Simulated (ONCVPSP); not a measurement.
**Fluorine: generating and testing an ONCV potential**

Do these settings give a usable potential? It is generated, then checked for transferability, scattering, ghosts and hardness.

Method: ONCVPSP 4.0.1, LDA (Perdew-Wang 92), scalar-relativistic.

### Step 1. The design

Typed settings, in words:

```json
{"element": "fluorine (F, Z = 9)", "type": "optimised norm-conserving Vanderbilt (ONCV)", "frozen core": "[He]", "valence charge": "7", "reference configuration": "2s2 2p5", "partial waves": "2s: rc 0.65 bohr, ncon 5, nbas 8, qcut 11.6 1/bohr, 2 projectors, debl 0.7 Ha; 2p: rc 0.95 bohr, ncon 4, nbas 8, qcut 16.7 1/bohr, 1 projector", "local potential": "polynomial inside 0.50 bohr (lpopt 1, dvloc0 6 Ha)", "core correction": "Teter function, fcfact 5.75, rcfact 1.8"}
```

The outer shells as boxes (Hund's rule for the drawing; the calculation is spin-unpolarised):

```
[He] core
2s [↑↓]
2p [↑↓][↑↓][↑ ]
```

### Step 2. Generating the potential

F.dat reads:

```
# ATOM AND REFERENCE CONFIGURATION
# atsym  z   nc   nv     iexc    psfile
  F 9.00    1    2  -001012      upf
#
#   n    l    f
    1    0    2.00
    2    0    2.00
    2    1    5.00
#
# PSEUDOPOTENTIAL AND OPTIMIZATION
# lmax
    1
#
#   l,   rc,      ep,       ncon, nbas, qcut
    0    0.65    0.00    5    8   11.60
    1    0.95    0.00    4    8   16.70
#
# LOCAL POTENTIAL
# lloc, lpopt,  rc(5),   dvloc0
    4    1    0.50    6.00
#
# VANDERBILT-KLEINMAN-BYLANDER PROJECTORs
# l, nproj, debl
    0    2    0.70
    1    1    2.60
#
# MODEL CORE CHARGE
# icmod, fcfact, rcfact
    3    5.75    1.80
#
# LOG DERIVATIVE ANALYSIS
# epsh1, epsh2, depsh
   -3.00    5.00    0.02
#
# OUTPUT GRID
# rlmax, drl
    6.00    0.01
#
# TEST CONFIGURATIONS
# ncnf
    4
# nvcnf
#   n    l    f
    2
    2    0    2.00
    2    1    4.00
#
    2
    2    0    2.00
    2    1    3.00
#
    2
    2    0    2.00
    2    1    2.00
#
    2
    2    0    1.00
    2    1    5.00
#
```

The run is started by

```console
$ oncvpsp.x < F.dat > F.out
```

The output, F.out (without the consistency checks and plot data):

```text
ONCVPSP  (Optimized Norm-Conservinng Vanderbilt PSeudopotential)
scalar-relativistic version 4.0.1

#   n    l    f        energy (Ha)
    1    0    2.00    -2.4215805E+01
    2    0    2.00    -1.0895829E+00
    2    1    5.00    -4.1509348E-01

Reference configufation results
  iterations    19
  all-electron total energy (Ha)   -9.91888721D+01

Begin loop to  construct optimized pseudo wave functions
and semi-local pseudopoentials for all angular momenta

WARNING wellstate: negative energy specified for n= 3 l=  0
WARNING scattering state with energy  0.25000000
WARNING will be used for the first projector

   Wellstate for l =  0  n =  3
     eigenvalue =   0.2500
     asymptotic potential =   0.7500
     half-point radius =  4.7243

Calculating optimized projector #   1

 for l=   0

    Fraction of norm inside rc  0.218869
    Optimizing pswf for qcut=  11.63 a_B^-1,  ecut=  67.63 Ha
    Residual kinetic energy error=  4.19D-04 Ha

    Energy error per electron        Cutoff
         Ha          eV             Ha
         0.01000     0.27211       39.04
         0.00100     0.02721       55.90
         0.00010     0.00272      316.28
         0.00001     0.00027      396.75

Calculating optimized projector #   2

 for l=   0

    Fraction of norm inside rc  0.025912
    Optimizing pswf for qcut=  11.63 a_B^-1,  ecut=  67.63 Ha
    Residual kinetic energy error=  2.25D-04 Ha

    Energy error per electron        Cutoff
         Ha          eV             Ha
         0.01000     0.27211       26.26
         0.00100     0.02721       50.78
         0.00010     0.00272       79.29
         0.00001     0.00027      451.29

Calculating optimized projector #   1

 for l=   1

    Fraction of norm inside rc  0.491753
    Optimizing pswf for qcut=  16.71 a_B^-1,  ecut= 139.55 Ha
    Residual kinetic energy error=  1.63D-08 Ha

    Energy error per electron        Cutoff
         Ha          eV             Ha
         0.01000     0.27211       58.11
         0.00100     0.02721       78.54
         0.00010     0.00272       96.16
         0.00001     0.00027      110.28

Construct Vanderbilt / Kleinmman-Bylander projectors

B matrix Hermiticity error, ll=   0
   1   2    5.6377E-05

  Orthonormal projector coefficients -8.5527E+01  1.0783E+01

Model core correction analysis
  based on d2Exc/dn_idn_j

d2excae - all-electron derivatives

   -5.259464D-02   -4.621382D-02
   -4.621484D-02   -4.506321D-02

d2excps - pseudofunction derivatives with no core correction

   -5.356974D-02   -4.923085D-02
   -4.923156D-02   -4.824339D-02

rms 2nd derivative error    2.704972E-03

rmatch, rhocmatch    0.3180   22.1034

Teter function model core charge with specified parameters

d2excps - pseudofunction derivatives with core correction

   -5.030828D-02   -4.498804D-02
   -4.498909D-02   -4.235765D-02

rms 2nd derivative error    1.971833E-03

Pseudoatom total energy  -24.239665

Diagnostic tests using Vanderbilt-Kleinman-Bylander pseudopotentials
  1 or more projectors used as specified by nproj input data

   l    rcore       rmatch      e in        delta e   norm test  slope test

   0   0.6518857   0.6716784  -1.0895829  -0.0000223   1.0000663   1.0000134
   0   0.6518857   0.6716784   0.2500000   0.0000532   1.0002547   1.0002547

   1   0.9502639   0.9791160  -0.4150935  -0.0000104   0.9999984   1.0000238

 Testing for bound ghosts
   n   l    E NL Schr. Eq   E Basis Diag.   E Cutoff

       0                      -16.054613    612.09  WARNING - GHOST(-)
   1   0       -1.089605       -0.910795    612.09

   2   1       -0.415104       -0.377982    245.12

 Testing for highly-localized positive-energy ghosts
       l    <radius>/rc     E Basis Diag.   E Cutoff

Test configuration 0

   n   l     f        eae           eps        diff
   1   0  2.0000  -24.21580463
   2   0  2.0000   -1.08958287   -1.08960519   -2.23D-05
   2   1  5.0000   -0.41509348   -0.41510385   -1.04D-05

    Total energies and differences
      AE_ref= -9.91888721D+01  AE_tst= -9.91888721D+01  dif=  0.00D+00
      PS_ref= -2.42396648D+01  PS_tst= -2.42396648D+01  dif= -1.07D-14
      PSP excitation error=  1.07D-14

Test configuration 1

   n   l     f        eae           eps        diff
   1   0  2.0000  -24.97733168
   2   0  2.0000   -1.73003278   -1.73027359   -2.41D-04
   2   1  4.0000   -1.04586209   -1.04606753   -2.05D-04

    Total energies and differences
      AE_ref= -9.91888721D+01  AE_tst= -9.84701333D+01  dif=  7.19D-01
      PS_ref= -2.42396648D+01  PS_tst= -2.35207931D+01  dif=  7.19D-01
      PSP excitation error= -1.33D-04

Test configuration 2

   n   l     f        eae           eps        diff
   1   0  2.0000  -25.93603064
   2   0  2.0000   -2.48476370   -2.48539705   -6.33D-04
   2   1  3.0000   -1.80514109   -1.80586712   -7.26D-04

    Total energies and differences
      AE_ref= -9.91888721D+01  AE_tst= -9.70546157D+01  dif=  2.13D+00
      PS_ref= -2.42396648D+01  PS_tst= -2.21047763D+01  dif=  2.13D+00
      PSP excitation error= -6.32D-04

Test configuration 3

   n   l     f        eae           eps        diff
   1   0  2.0000  -27.07676834
   2   0  2.0000   -3.33555757   -3.33677781   -1.22D-03
   2   1  2.0000   -2.67718527   -2.67896376   -1.78D-03

    Total energies and differences
      AE_ref= -9.91888721D+01  AE_tst= -9.48224572D+01  dif=  4.37D+00
      PS_ref= -2.42396648D+01  PS_tst= -1.98713385D+01  dif=  4.37D+00
      PSP excitation error= -1.91D-03

Test configuration 4

   n   l     f        eae           eps        diff
   1   0  2.0000  -24.97478519
   2   0  1.0000   -1.73649635   -1.73608557    4.11D-04
   2   1  5.0000   -1.04943645   -1.04961304   -1.77D-04

    Total energies and differences
      AE_ref= -9.91888721D+01  AE_tst= -9.77845125D+01  dif=  1.40D+00
      PS_ref= -2.42396648D+01  PS_tst= -2.28354444D+01  dif=  1.40D+00
      PSP excitation error=  1.39D-04
```

Run time: 1.5 s. Hardware: 1 thread, shared host.

The projector energies used in the s channel were -1.090, 0.250 Ha; the program set a typed value aside.

Partial waves on a coarse radial grid (AE all-electron, PS pseudo):

```
r (bohr)    2s AE   2s PS
   0.047  -0.3682  0.0449
   0.095  -0.4510  0.0937
   0.142  -0.3747  0.1487
   0.190  -0.2166  0.2166
   0.237  -0.0303  0.2955
   0.285   0.1640  0.3855
   0.332   0.3425  0.4787
   0.380   0.5048  0.5759
   0.427   0.6405  0.6710
   0.475   0.7548  0.7641
   0.522   0.8437  0.8455
   0.570   0.9130  0.9131
   0.617   0.9620  0.9619
   0.665   0.9953  0.9952
   0.712   1.0137  1.0137
   0.760   1.0206  1.0205
   0.807   1.0174  1.0173
   0.855   1.0060  1.0060
   0.902   0.9884  0.9883
   0.950   0.9653  0.9652
   0.997   0.9386  0.9386
   1.045   0.9084  0.9084
   1.092   0.8767  0.8767
   1.140   0.8429  0.8428
   1.187   0.8089  0.8088
   1.235   0.7737  0.7737
```

Densities times 4π (e/bohr³); a dash where the program caps the true core:

| r (bohr) | pseudo valence | true core | model core |
| --- | --- | --- | --- |
| 0.047 | 2.783 | – | 124.4 |
| 0.142 | 9.495 | – | 104.5 |
| 0.237 | 17.73 | 85.97 | 73.23 |
| 0.332 | 22.21 | 17.6 | 42.24 |
| 0.427 | 22.05 | 3.686 | 19.56 |
| 0.522 | 19.27 | 0.791 | 6.976 |
| 0.617 | 15.64 | 0.1725 | 1.762 |
| 0.712 | 12.18 | 0.0382 | 0.26 |
| 0.807 | 9.303 | 0.008569 | 0.0104 |
| 0.902 | 7.014 | 0.001935 | 0.001548 |
| 0.997 | 5.242 | 0.0004417 | 0.002063 |
| 1.092 | 3.901 | 0.0001025 | 0.0002118 |
| 1.187 | 2.898 | 2.393e-05 | 5.236e-05 |

### Step 3. Transferability, from the output's test configurations

The tests as a table, with energies relative to 2s2 2p5.

```tsv
valence configuration	charge	ΔE all-electron (eV)	error AE − PS (meV)
2s2 2p4	+1	19.558	-3.6
2s2 2p3	+2	58.076	-17
2s2 2p2	+3	118.816	-52
2s1 2p5	+1	38.215	+3.8
```

### Step 4. Scattering by logarithmic derivatives

Taken from the files of the generation run. The phase is arctan(r·R′/R) of the radial function R, unwrapped, with energies in Ha. A pole is an energy at which the radial function vanishes at the test radius. The pseudo phase is shifted by a multiple of π to meet the all-electron one at the reference energy. Levels narrower than the energy grid can be missing from the poles. The last column is the largest difference on the grid between −0.5 and +0.5 Ha.

```tsv
channel	radius (bohr)	reference (Ha)	poles AE	poles PS	window around the reference with phases within 0.05 rad (Ha)	largest difference near zero (rad)
s	0.66	-1.09	none	none	the whole range	0.000
p	0.96	-0.42	2.50	2.53	the whole range	0.000
```

Phases (rad) along the scan:

```csv
E (Ha),p AE,p PS,s AE,s PS
-2.98,0.589,0.590,-0.094,-0.094
-2.54,0.397,0.398,-0.207,-0.207
-2.10,0.139,0.141,-0.319,-0.319
-1.66,-0.177,-0.176,-0.427,-0.427
-1.22,-0.503,-0.502,-0.528,-0.528
-0.78,-0.782,-0.782,-0.623,-0.623
-0.34,-0.996,-0.996,-0.710,-0.710
0.10,-1.154,-1.154,-0.788,-0.788
0.54,-1.272,-1.271,-0.859,-0.859
0.98,-1.362,-1.361,-0.923,-0.923
1.42,-1.435,-1.434,-0.980,-0.980
1.86,-1.496,-1.494,-1.031,-1.031
2.30,-1.548,-1.546,-1.077,-1.077
2.74,-1.595,-1.592,-1.119,-1.119
3.18,-1.640,-1.635,-1.156,-1.156
3.62,-1.682,-1.676,-1.190,-1.190
4.06,-1.725,-1.717,-1.221,-1.221
4.50,-1.770,-1.759,-1.250,-1.249
4.94,-1.819,-1.804,-1.275,-1.275
```

### Step 5. Plane-wave cutoff and ghosts

From the same output: the cutoffs (Ha) at which the residual kinetic energy of the hardest occupied pseudo-wave falls to 1 and 0.1 mHa per electron are 79 Ha and 316 Ha.

The program's own ghost test: GHOST(-) flagged for s at -436.9 eV; no localised positive-energy state flagged.

Cutoff (Ha) at which the first wave of each channel reaches a given error (Ha per electron):

```
  error      s      p
1.0e-02   39.0   58.1
3.2e-03   47.5   68.6
1.0e-03   55.9   78.5
3.2e-04  111.8   87.7
1.0e-04  316.3   96.2
3.2e-05  364.8  103.5
1.0e-05  396.8  110.3
```

### Step 6. Outcome

| quantity | value |
| --- | --- |
| cutoffs for 1 and 0.1 mHa per electron, occupied waves | 79 Ha and 316 Ha |
| bound ghosts | s at -436.87 eV |
| GHOST(+) flags | none at low energy |
| largest test error (AE − PS) | -52 meV, for 2s2 2p2 |
| largest phase difference near zero energy, channels read | 0.000 rad |
| rms error of d²Exc/dn², without and with the model core | 2.70 and 1.97 mHa |
| projector energies reset by the program | s: -1.090, 0.250 Ha |

In words: A bound ghost (s) makes it unfit for use: electrons can fall into a state that the atom doesn't have. By total energies transferability is fair: the largest error is 52 meV on 118.8 eV, for 2s2 2p2. That test lies far up in energy; among those under 40 eV, nearer to bonding, the largest error is 3.8 meV. By its cutoff, 79 Ha for the looser tolerance, it is very hard. The tighter tolerance needs 316 Ha, and converged work needs a cutoff nearer that. At the looser tolerance the 2p wave is the slowest; 2s needs 56 Ha. Near zero energy the phases of the channels with partial waves agree within 0.001 rad. These are tests on the free atom; a crystal test is still owed.
